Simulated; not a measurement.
# Re3Hg: one candidate structure, part 2 of 3

Aim: relax Re3Hg from this start, Cu3Au (L1_2) type (Pm-3m, No. 221), and see where it ends.

DFT PBE, scalar-relativistic, plane waves, PAW.

## 4. Relaxing cell and atoms

input.yaml

```yaml
crystal:
  lattice:
    - [3.9849291908, 0.0, 0.0]
    - [0.0, 3.9849291908, 0.0]
    - [0.0, 0.0, 3.9849291908]
  atoms:
    - { symbol: Re, position: [0.0, 0.5, 0.5] }
    - { symbol: Re, position: [0.5, 0.0, 0.5] }
    - { symbol: Re, position: [0.5, 0.5, 0.0] }
    - { symbol: Hg, position: [0.0, 0.0, 0.0] }
basis:
  ecutwfc: 420
kpoints:
  mp_grid: { grid: [12, 12, 12] }
hamiltonian:
  xc: pbe
scf:
  occupations: { method: gaussian, width: 0.1 }
output:
  forces: true
  stress: true
  eigenvalues: true
relax:
  adjacent_minimum: "off"
  f_tol: 0.01
  max_steps: 80
  cell: { stress_tol: 0.05 }
```

Command:

```
dft run input.yaml --threads 1 --pin off --max-ram 2560MiB --backend cpu --events-out ev --progress --plain --runs-dir out
```

What it wrote:

```text
Warning: RAYON_NUM_THREADS=1 ignored (pool sized by the plan → 1); use --threads N
Engine: dft, x86_64-unknown-linux-gnu
Pseudopotentials: kind: paw
Pseudopotential: Re, paw, valence charge 15, recommended cutoff 420 eV (normal), Re.paw
Pseudopotential: Hg, paw, valence charge 20, recommended cutoff 420 eV (normal), Hg.paw
Functional definition: PBE
  parameter kappa = 0.804
  parameter beta = 0.06672455060314922
  exchange = pbe_x(kappa = kappa, mu = beta*pi^2/3)
  correlation = pbe_c(beta = beta)
Crystal: 4 atoms, lattice volume = 63.279 Å³
Basis set: ecut = 420 eV, 1237 PW (Γ), exchange–correlation on 54×54×54 points (8 copies of the dense FFT grid, shifted against one another)
Bands: 39, of which v1, the nominal top of the filled ones, is band 33 counted from 1 (32 counted from 0)
Symmetry: 48 space group operations
Space group: Pm-3m (ITA 221), of the structure as read, at distance tolerance 4.0e-5 Å
k-points: 84 of 1728
Non-local potential: Re, projectors of the file, l = 0: 3, l = 1: 2, l = 2: 2, l = 3: 1
Non-local potential: Hg, projectors of the file, l = 0: 3, l = 1: 2, l = 2: 2, l = 3: 1
PAW form: soft (Blöchl's): semilocal exchange-correlation on the pseudo side does not see the compensation charge
PAW one-centre angular grid: Re, 590 points (default); XC on 64 Gauss nodes
PAW one-centre angular grid: Hg, 590 points (default); XC on 64 Gauss nodes
Initial density: superposition of atomic densities (neutral atoms: chi_scale 0, normalization atom), corrected by the library's trained network
Initial wavefunctions: pseudopotential atomic-orbital guess
Functional: x = pbe(κ = 0.804, μ = 0.2195149727645171), c = pbe(β = 0.06672455060314922)
SCF iter   1: F=—  HF=-46414.406112 eV  |F-HF|=—  |Δ(HF+E_count)|=         —  Δρ=8.47e-3  dr2=3.72e-2  ethr=1.77e-3  ⟨swp⟩=5.2  Hψ=10431  notcnv=0
preconditioner: auto → Kerker (q_TF=auto, 2.741 Å⁻¹)  [metal: Δε(μ)=0.008 eV  Ē_g=6.823 eV  σ=0.100 eV  W_gap=0.04  n_scr=26 (ndim 8)  ℏωp=26.8 eV  f_vac=0.000  D(μ)=3.74/eV (n_scr^D=32)]
SCF iter   2: F=—  HF=-46414.402957 eV  |F-HF|=—  |Δ(HF+E_count)|=   3.15e-3  Δρ=4.60e-3  dr2=1.28e-2  ethr=5.73e-5  ⟨swp⟩=1.8  Hψ=4212  notcnv=0
SCF iter   3: F=—  HF=-46414.400362 eV  |F-HF|=—  |Δ(HF+E_count)|=   2.60e-3  Δρ=7.55e-4  dr2=5.70e-4  ethr=1.97e-5  ⟨swp⟩=2.0  Hψ=4393  notcnv=0
SCF iter   4: F=—  HF=-46414.400201 eV  |F-HF|=—  |Δ(HF+E_count)|=   1.60e-4  Δρ=1.71e-4  dr2=2.12e-5  ethr=8.77e-7  ⟨swp⟩=2.0  Hψ=4254  notcnv=0
SCF iter   5: F=—  HF=-46414.400156 eV  |F-HF|=—  |Δ(HF+E_count)|=   4.55e-5  Δρ=3.49e-5  dr2=6.48e-7  ethr=3.26e-8  ⟨swp⟩=2.0  Hψ=4178  notcnv=0
SCF iter   6: F=-46414.400156 eV  HF=-46414.400156 eV  |F-HF|=3.19e-9  |Δ(HF+E_count)|=   1.81e-8  Δρ=6.06e-6  dr2=1.71e-8  ethr=1.54e-10  ⟨swp⟩=6.6  Hψ=12535  notcnv=0
SCF 1 converged in 6 iterations: F = -46414.400156 eV  dr2 = 1.71e-8
relax step   1: F+E_penalty+E_count = -46414.40015585 eV  Δ(F+E_penalty+E_count) = +0.000e0 eV  max|allowed force component| = 3.484e-29 eV/Å  Δτ_max = 0.0000 Å  P = +0.754 GPa  Ω = 63.279 Å³  (6 SCF iters, dr2 threshold 1.00e-7 eV, accepted)
Crystal: 4 atoms, lattice volume = 63.918 Å³
Initial density: handed on by an earlier stage of this run
Initial wavefunctions: those handed on with the density
iter 1 solved again at ethr=4.18e-6 eV; its pass at ethr=3.10e-3 eV (dr2=2.72e-3 eV) is discarded
SCF iter   1: F=—  HF=-46414.397948 eV  |F-HF|=—  |Δ(HF+E_count)|=         —  Δρ=1.48e-3  dr2=3.12e-3  ethr=4.18e-6  ⟨swp⟩=2.7  Hψ=13697  notcnv=0
preconditioner: auto → Kerker (q_TF=auto, 2.736 Å⁻¹)  [metal: Δε(μ)=0.009 eV  Ē_g=6.802 eV  σ=0.100 eV  W_gap=0.05  n_scr=26 (ndim 8)  ℏωp=26.7 eV  f_vac=0.000  D(μ)=4.20/eV (n_scr^D=32)]
SCF iter   2: F=—  HF=-46414.397425 eV  |F-HF|=—  |Δ(HF+E_count)|=   5.23e-4  Δρ=7.68e-4  dr2=1.04e-3  ethr=4.18e-6  ⟨swp⟩=1.4  Hψ=3313  notcnv=0
SCF iter   3: F=—  HF=-46414.397146 eV  |F-HF|=—  |Δ(HF+E_count)|=   2.79e-4  Δρ=2.05e-4  dr2=5.71e-5  ethr=1.60e-6  ⟨swp⟩=2.0  Hψ=4359  notcnv=0
SCF iter   4: F=—  HF=-46414.397093 eV  |F-HF|=—  |Δ(HF+E_count)|=   5.28e-5  Δρ=3.86e-5  dr2=1.03e-6  ethr=8.79e-8  ⟨swp⟩=2.0  Hψ=4471  notcnv=0
iter 5 did not close the SCF: its close was put off for the readings that it lacked (scf_convergence_deferred on its scf_iter line)
SCF iter   5: F=-46414.397093 eV  HF=-46414.397093 eV  |F-HF|=4.44e-8  |Δ(HF+E_count)|=   2.32e-7  Δρ=1.00e-5  dr2=7.35e-8  ethr=1.58e-9  ⟨swp⟩=2.0  Hψ=5836  notcnv=0
SCF iter   6: F=-46414.397093 eV  HF=-46414.397093 eV  |F-HF|=1.08e-9  |Δ(HF+E_count)|=   1.30e-8  Δρ=1.68e-6  dr2=2.34e-9  ethr=1.13e-10  ⟨swp⟩=2.0  Hψ=9288  notcnv=0
SCF 2 converged in 6 iterations: F = -46414.397093 eV  dr2 = 2.34e-9
relax step   2: F+E_penalty+E_count = -46414.39709319 eV  Δ(F+E_penalty+E_count) = +3.063e-3 eV  max|allowed force component| = 9.203e-30 eV/Å  Δτ_max = 0.0000 Å  P = -2.003 GPa  Ω = 63.918 Å³  energy of the carried Pulay correction = -5.173e-4 eV  (6 SCF iters, dr2 threshold 4.00e-7 eV, rejected (line search))
Crystal: 4 atoms, lattice volume = 63.453 Å³
iter 1 solved again at ethr=2.23e-6 eV; its pass at ethr=3.10e-3 eV (dr2=1.45e-3 eV) is discarded
SCF iter   1: F=—  HF=-46414.400879 eV  |F-HF|=—  |Δ(HF+E_count)|=         —  Δρ=1.07e-3  dr2=1.63e-3  ethr=2.23e-6  ⟨swp⟩=2.4  Hψ=13158  notcnv=0
preconditioner: auto → Kerker (q_TF=auto, 2.739 Å⁻¹)  [metal: Δε(μ)=0.007 eV  Ē_g=6.826 eV  σ=0.100 eV  W_gap=0.04  n_scr=26 (ndim 8)  ℏωp=26.8 eV  f_vac=0.000  D(μ)=4.01/eV (n_scr^D=32)]
SCF iter   2: F=—  HF=-46414.400609 eV  |F-HF|=—  |Δ(HF+E_count)|=   2.70e-4  Δρ=5.63e-4  dr2=5.52e-4  ethr=2.23e-6  ⟨swp⟩=1.3  Hψ=3306  notcnv=0
SCF iter   3: F=—  HF=-46414.400463 eV  |F-HF|=—  |Δ(HF+E_count)|=   1.46e-4  Δρ=1.50e-4  dr2=2.80e-5  ethr=8.49e-7  ⟨swp⟩=2.0  Hψ=4403  notcnv=0
SCF iter   4: F=—  HF=-46414.400411 eV  |F-HF|=—  |Δ(HF+E_count)|=   5.20e-5  Δρ=2.57e-5  dr2=4.97e-7  ethr=4.30e-8  ⟨swp⟩=2.0  Hψ=4473  notcnv=0
SCF iter   5: F=—  HF=-46414.400416 eV  |F-HF|=—  |Δ(HF+E_count)|=   4.70e-6  Δρ=6.42e-6  dr2=2.86e-8  ethr=7.64e-10  ⟨swp⟩=2.0  Hψ=5392  notcnv=0
SCF iter   6: F=—  HF=-46414.400416 eV  |F-HF|=—  |Δ(HF+E_count)|=   4.80e-9  Δρ=1.20e-6  dr2=1.15e-9  ethr=4.41e-11  ⟨swp⟩=2.0  Hψ=4486  notcnv=0
SCF iter   7: F=-46414.400416 eV  HF=-46414.400416 eV  |F-HF|=0.00e0  |Δ(HF+E_count)|=  2.04e-10  Δρ=2.59e-7  dr2=3.38e-11  ethr=1.00e-12  ⟨swp⟩=3.1  Hψ=13009  notcnv=0
SCF 3 converged in 7 iterations: F = -46414.400416 eV  dr2 = 3.38e-11
relax step   3: F+E_penalty+E_count = -46414.40041584 eV  Δ(F+E_penalty+E_count) = -2.600e-4 eV  max|allowed force component| = 6.212e-30 eV/Å  Δτ_max = 0.0000 Å  P = -0.011 GPa  Ω = 63.453 Å³  energy of the carried Pulay correction = -1.409e-4 eV  (7 SCF iters, accepted)
Initial wavefunctions: pseudopotential atomic-orbital guess (no wavefunctions were taken with the density)
iter 1 solved again at ethr=2.23e-8 eV; its pass at ethr=3.10e-3 eV (dr2=1.45e-5 eV) is discarded
SCF iter   1: F=—  HF=-46414.400596 eV  |F-HF|=—  |Δ(HF+E_count)|=         —  Δρ=1.08e-5  dr2=1.15e-8  ethr=2.23e-8  ⟨swp⟩=3.6  Hψ=18882  notcnv=0
preconditioner: auto → Kerker (q_TF=auto, 2.739 Å⁻¹)  [metal: Δε(μ)=0.004 eV  Ē_g=6.838 eV  σ=0.100 eV  W_gap=0.02  n_scr=26 (ndim 8)  ℏωp=26.8 eV  f_vac=0.000  D(μ)=4.06/eV (n_scr^D=32)]
SCF iter   2: F=—  HF=-46414.400560 eV  |F-HF|=—  |Δ(HF+E_count)|=   3.54e-5  Δρ=5.53e-6  dr2=2.82e-9  ethr=1.77e-11  ⟨swp⟩=2.2  Hψ=6052  notcnv=0
SCF iter   3: F=—  HF=-46414.400560 eV  |F-HF|=—  |Δ(HF+E_count)|=  7.28e-10  Δρ=8.00e-7  dr2=7.68e-11  ethr=4.34e-12  ⟨swp⟩=2.9  Hψ=6190  notcnv=0
iter 4 did not close the SCF: its close was put off for the readings that it lacked (scf_convergence_deferred on its scf_iter line)
SCF iter   4: F=-46414.400560 eV  HF=-46414.400560 eV  |F-HF|=2.18e-11  |Δ(HF+E_count)|=    0.00e0  Δρ=2.06e-7  dr2=1.05e-11  ethr=1.00e-12  ⟨swp⟩=1.0  Hψ=3276  notcnv=0
iter 5 did not close the SCF: its close was put off for the readings that it lacked (scf_convergence_deferred on its scf_iter line)
SCF iter   5: F=-46414.400560 eV  HF=-46414.400560 eV  |F-HF|=7.28e-12  |Δ(HF+E_count)|=  2.91e-11  Δρ=2.41e-8  dr2=3.56e-13  ethr=1.00e-12  ⟨swp⟩=1.0  Hψ=3276  notcnv=0
iter 6 did not close the SCF: its close was put off for the readings that it lacked (scf_convergence_deferred on its scf_iter line)
SCF iter   6: F=-46414.400560 eV  HF=-46414.400560 eV  |F-HF|=1.46e-11  |Δ(HF+E_count)|=  2.18e-11  Δρ=4.85e-9  dr2=1.35e-14  ethr=1.00e-12  ⟨swp⟩=1.0  Hψ=3276  notcnv=0
iter 7 did not close the SCF: its close was put off for the readings that it lacked (scf_convergence_deferred on its scf_iter line)
SCF iter   7: F=-46414.400560 eV  HF=-46414.400560 eV  |F-HF|=7.28e-12  |Δ(HF+E_count)|=  2.18e-11  Δρ=1.24e-9  dr2=6.73e-16  ethr=1.00e-12  ⟨swp⟩=1.0  Hψ=3276  notcnv=0
SCF iter   8: F=-46414.400560 eV  HF=-46414.400560 eV  |F-HF|=1.46e-11  |Δ(HF+E_count)|=  7.28e-12  Δρ=3.44e-10  dr2=6.71e-17  ethr=1.00e-12  ⟨swp⟩=1.0  Hψ=6888  notcnv=0
SCF 4 converged in 8 iterations: F = -46414.400560 eV  dr2 = 6.71e-17
relax step   4: F+E_penalty+E_count = -46414.40056010 eV  Δ(F+E_penalty+E_count) = -1.443e-4 eV  max|allowed force component| = 7.790e-30 eV/Å  Δτ_max = 0.0000 Å  P = -0.011 GPa  Ω = 63.453 Å³  stress off target by 1.09e-2 GPa  SCF on the basis re-selected at this cell (its energy is not comparable with the rows above)  (8 SCF iters)
basis re-selected at this cell: Δ(F+E_penalty+E_count) = -1.443e-4 eV, ΔP = -0.000 GPa vs the last step (what re-selecting the basis moved, of the pressure what is left beyond the Pulay correction that the steps carried, after the strain that the cell walked since its last selection, with what the two solves' SCF thresholds leave and, on support functions, any second-order correction that the steps lacked; it is no measure of the basis error at this ecutwfc). This SCF's stress stands 1.09e-2 GPa from its target on what of the cell is left free (relax.cell.stress_tol is 5.00e-2 GPa) and its largest allowed force component is 7.79e-30 eV/Å (relax.f_tol is 1.00e-2 eV/Å): within both
SCF converged after 8 iterations
Free energy (F): -46414.400560 eV
Harris-Foulkes:  -46414.400560 eV  (|F-HF|=1.46e-11)
Internal energy: -46414.380273 eV  (E = F + TS)
E sigma→0 (E₀):  -46414.390417 eV
Entropy (-TS):   -0.020287 eV (-5.072 meV/atom)
Fermi energy:    23.270932 eV
--- Per-component energies (eV) ---
  E_band       = -524.807005
  E_kinetic    = 2221.276697
  E_local      = -4446.687020  (includes V_loc(G=0)·N_el)
  E_nonlocal   = 217.814707
  E_hartree    = 1760.747043
  E_xc         = -1431.126241
  E_vxc        = -1173.499082  (∫ρ·V_xc dr)
  E_paw        = -35918.345811  (= ΣΔE_a)
  E_vpaw       = -865.207098  (= ΣTr[D̂ρ^β])
  E_aug_tail   = 0.000704  (compensation charges beyond the density's cutoff)
  E_ewald      = -8818.060353
  E_smearing   = -0.020287  (= −TS)
  E_closure    = 0.000000  (closes the sum)
  Σ components = -46414.400560   (vs F -46414.400560, Δ=0.00e0)
--- Forces (eV/Å), atoms counted from 1 ---
  atom   1  Re     0.00000000     0.00000000     0.00000000
  atom   2  Re    -0.00000000    -0.00000000     0.00000000
  atom   3  Re     0.00000000    -0.00000000     0.00000000
  atom   4  Hg     0.00000000    -0.00000000     0.00000000
  max |Σ_I F_I| component: 2.98e-29 eV/Å
--- Stress (GPa, compression-positive) ---
       -0.010938      -0.000000      -0.000000
       -0.000000      -0.010938       0.000000
       -0.000000       0.000000      -0.010938
  P = ⅓ Tr σ = -0.0109 GPa (-0.109 kbar)
--- Band table (eV; the first three rows and the last of 84) ---
  k-point 0: bands = ["-93.2902", "-57.1632", "-57.0799", "-57.0799", "-41.7050", "-41.7050", "-41.7050", "-19.3264", "-19.3264", "-19.3264", "-18.9862", "-18.9862", "-18.9862", "-18.6705", "-18.6705", "-18.6705", "12.1387", "13.6506", "13.6506", "14.0498", "14.0498", "14.0498", "16.4300", "19.2433", "19.2433", "19.2433", "20.1383", "20.1383", "23.7133", "23.7133", "23.7133", "24.0333", "24.0333", "24.0333", "25.0161", "25.0161", "26.1400", "26.9505", "26.9505"]
  k-point 1: bands = ["-93.2902", "-57.1619", "-57.0811", "-57.0799", "-41.7050", "-41.7050", "-41.7050", "-19.3205", "-19.3205", "-19.3174", "-18.9881", "-18.9881", "-18.9870", "-18.6821", "-18.6752", "-18.6752", "12.2325", "13.6849", "13.6926", "14.0621", "14.0807", "14.0807", "16.4966", "19.2260", "19.2734", "19.2734", "20.0145", "20.1844", "23.0503", "23.0503", "23.6766", "23.6788", "24.5416", "24.5416", "24.9188", "24.9934", "25.9996", "26.9510", "26.9915"]
  k-point 2: bands = ["-93.2902", "-57.1583", "-57.0848", "-57.0798", "-41.7051", "-41.7050", "-41.7050", "-19.3033", "-19.3033", "-19.2907", "-18.9942", "-18.9942", "-18.9892", "-18.7155", "-18.6880", "-18.6880", "12.5068", "13.7799", "13.8147", "14.0963", "14.1683", "14.1683", "16.6853", "19.1777", "19.3505", "19.3505", "19.6255", "20.3250", "22.3056", "22.3056", "22.9428", "23.5876", "24.5621", "24.6673", "24.6673", "24.9015", "25.6269", "26.9524", "27.3751"]
  k-point 83: bands = ["-93.2901", "-57.1073", "-57.1073", "-57.1073", "-41.7058", "-41.7058", "-41.7058", "-19.4603", "-19.3191", "-19.3191", "-19.3191", "-18.7690", "-18.7690", "-18.7690", "-18.6434", "-18.6434", "13.7258", "13.7258", "13.7258", "14.8165", "14.8448", "14.8448", "18.6045", "18.6045", "18.6045", "20.8782", "20.8782", "20.8782", "21.5585", "21.5585", "21.5585", "23.0353", "23.5010", "23.5010", "23.5010", "24.2292", "24.2292", "26.2489", "26.2489"]
--- Relaxed structure (3 steps of the walk, 2 accepted, 1 SCFs on fresh bases) ---
  F+E_penalty+E_count = -46414.40056010 eV   max|allowed force component| = 7.790e-30 eV/Å   (the final SCF, on the basis selected at the relaxed cell)
  cell:  # Å, volume = 63.4527 Å³
    - [3.9885647741838084, 1.5578483778928786e-35, -1.6049416203226965e-35]
    - [1.5578483778928786e-35, 3.9885647741838084, 0.0]
    - [-1.6049416203226965e-35, 0.0, 3.9885647741838084]
  atoms:
    - { symbol: Re, position: [1.6026565392890328e-48, 0.5, 0.5] }
    - { symbol: Re, position: [0.5, -3.033587945954642e-48, 0.5] }
    - { symbol: Re, position: [0.5, 0.5, -1.1446114870969828e-48] }
    - { symbol: Hg, position: [-2.8617311752292353e-47, 6.2958085855043196e-49, 2.518323434201727e-48] }
```

Wall time 22 s (1 thread of Intel Xeon 6975P-C (Granite Rapids), shared host); peak memory 0.48 GiB.

Relaxation path:

```
step  energy from step 1 (eV/cell)  largest force component (eV/Å)  pressure (GPa)  volume (Å³)
   1                        0.0000                          0.0000            0.75        63.28
   2                        0.0031                          0.0000           -2.00        63.92
   3                       -0.0003                          0.0000           -0.01        63.45
   4                       -0.0004                          0.0000           -0.01        63.45
```

Step 1 is the start. Step 4 repeats the geometry before it on a plane-wave basis chosen anew for that cell, so its energy need not be comparable with the rows above. Step 2 was tried and not accepted.

|  | before | after | change |
| --- | --- | --- | --- |
| a (Å) | 3.985 | 3.989 | +0.1 % |
| b (Å) | 3.985 | 3.989 | +0.1 % |
| c (Å) | 3.985 | 3.989 | +0.1 % |
| volume (Å³/atom) | 15.82 | 15.86 | +0.3 % |
| shortest distance (Å) | 2.818 | 2.820 | +0.1 % |
| space group (0.01 Å) | Pm-3m | Pm-3m | same |

The run keeps the 48 symmetry operations of the start, so it could not have lowered the symmetry.

## 5. Changed: dispersion d4, eigensolver.kind davidson

input.yaml

```yaml
crystal:
  lattice:
    - [3.9885647742, 0.0, 0.0]
    - [0.0, 3.9885647742, 0.0]
    - [0.0, 0.0, 3.9885647742]
  atoms:
    - { symbol: Re, position: [0.0, 0.5, 0.5] }
    - { symbol: Re, position: [0.5, 0.0, 0.5] }
    - { symbol: Re, position: [0.5, 0.5, 0.0] }
    - { symbol: Hg, position: [0.0, 0.0, 0.0] }
basis:
  ecutwfc: 420
kpoints:
  mp_grid: { grid: [12, 12, 12] }
hamiltonian:
  xc: pbe
  dispersion: d4
scf:
  occupations: { method: gaussian, width: 0.1 }
  eigensolver: { kind: davidson }
output:
  forces: true
  eigenvalues: true
  stress: true
```

Command:

```
dft run input.yaml --threads 1 --pin off --max-ram 2560MiB --backend cpu --events-out ev --progress --plain --runs-dir out
```

What it wrote, shortened:

```text
Warning: RAYON_NUM_THREADS=1 ignored (pool sized by the plan → 1); use --threads N
[...]
[... 4 set-up lines as earlier in the session ...]
[...]
Crystal: 4 atoms, lattice volume = 63.453 Å³
[...]
--- Forces (eV/Å), atoms counted from 1 ---
  atom   1  Re     0.00000000     0.00000000    -0.00000000
  atom   2  Re    -0.00000000    -0.00000000     0.00000000
  atom   3  Re    -0.00000000     0.00000000     0.00000000
  atom   4  Hg     0.00000000     0.00000000     0.00000000
[...]
--- Stress (GPa, compression-positive) ---
       -6.297387       0.000000       0.000000
        0.000000      -6.297387       0.000000
        0.000000       0.000000      -6.297387
  P = ⅓ Tr σ = -6.2974 GPa (-62.974 kbar)
--- Band table (eV; the first three rows and the last of 84) ---
[...]
```

It took 6.8 s on 1 thread of Intel Xeon 6975P-C (Granite Rapids), shared host; peak memory 0.43 GiB.

```tsv
run	ending	energy change	pressure (GPa)	gap (eV)	force (eV/Å)	cycles	time
step 4	converged	0	0.0	0.00	0.00	-	22 s
variant	converged	-660.9 meV/atom (offset of the dispersion model)	-6.3	0.00	0.00	6	6.8 s
```

Changing the dispersion term and solver moves the energy by -660.9 meV/atom, and the pressure goes from 0.0 to -6.3 GPa. The dispersion term adds attraction between atoms and pulls the pressure down.

## 6. Reference for the rattle test

input.yaml

```yaml
crystal:
  lattice:
    - [-3.9885647742, 0.0, 0.0]
    - [0.0, 0.0, -3.9885647742]
    - [0.0, -7.9771295484, 0.0]
  atoms:
    - { symbol: Re, position: [1.0, 0.5, 0.75] }
    - { symbol: Re, position: [1.0, 0.5, 0.25] }
    - { symbol: Re, position: [0.5, 0.5, 0.5] }
    - { symbol: Re, position: [0.5, 0.5, 0.0] }
    - { symbol: Re, position: [0.5, 1.0, 0.75] }
    - { symbol: Re, position: [0.5, 1.0, 0.25] }
    - { symbol: Hg, position: [1.0, 1.0, 1.0] }
    - { symbol: Hg, position: [0.0, 1.0, 0.5] }
basis:
  ecutwfc: 420
kpoints:
  mp_grid: { grid: [6, 6, 4] }
hamiltonian:
  xc: pbe
scf:
  occupations: { method: gaussian, width: 0.1 }
output:
  forces: true
  stress: true
  eigenvalues: true
```

Command:

```
dft run input.yaml --threads 1 --pin off --max-ram 2560MiB --backend cpu --events-out ev --progress --plain --runs-dir out
```

What it wrote, shortened:

```text
[...]
SCF converged after 6 iterations
Free energy (F): -92828.768957 eV
[...]
E sigma→0 (E₀):  -92828.745036 eV
Entropy (-TS):   -0.047843 eV (-5.980 meV/atom)
Fermi energy:    23.266813 eV
[...]
--- Forces (eV/Å), atoms counted from 1 ---
  atom   1  Re     0.00000000     0.00000000     0.00000000
  atom   2  Re     0.00000000     0.00000000     0.00000000
  atom   3  Re    -0.00000000     0.00000000     0.00000000
[...]
  atom   5  Re     0.00000000     0.00000000     0.00000000
  atom   6  Re     0.00000000     0.00000000     0.00000000
  atom   7  Hg    -0.00000000     0.00000000     0.00000000
  atom   8  Hg    -0.00000000     0.00000000     0.00000000
[...]
--- Stress (GPa, compression-positive) ---
        0.447167       0.000000       0.000000
        0.000000      -0.955503       0.000000
        0.000000       0.000000       0.447167
  P = ⅓ Tr σ = -0.0204 GPa (-0.204 kbar)
--- Band table (eV; the first three rows and the last of 30) ---
[...]
```

It took 6.2 s on 1 thread of Intel Xeon 6975P-C (Granite Rapids), shared host; peak memory 0.54 GiB.

The cell is 2 times the relaxed one, so that distortions of longer period can show.

[end of part 2 of 3]
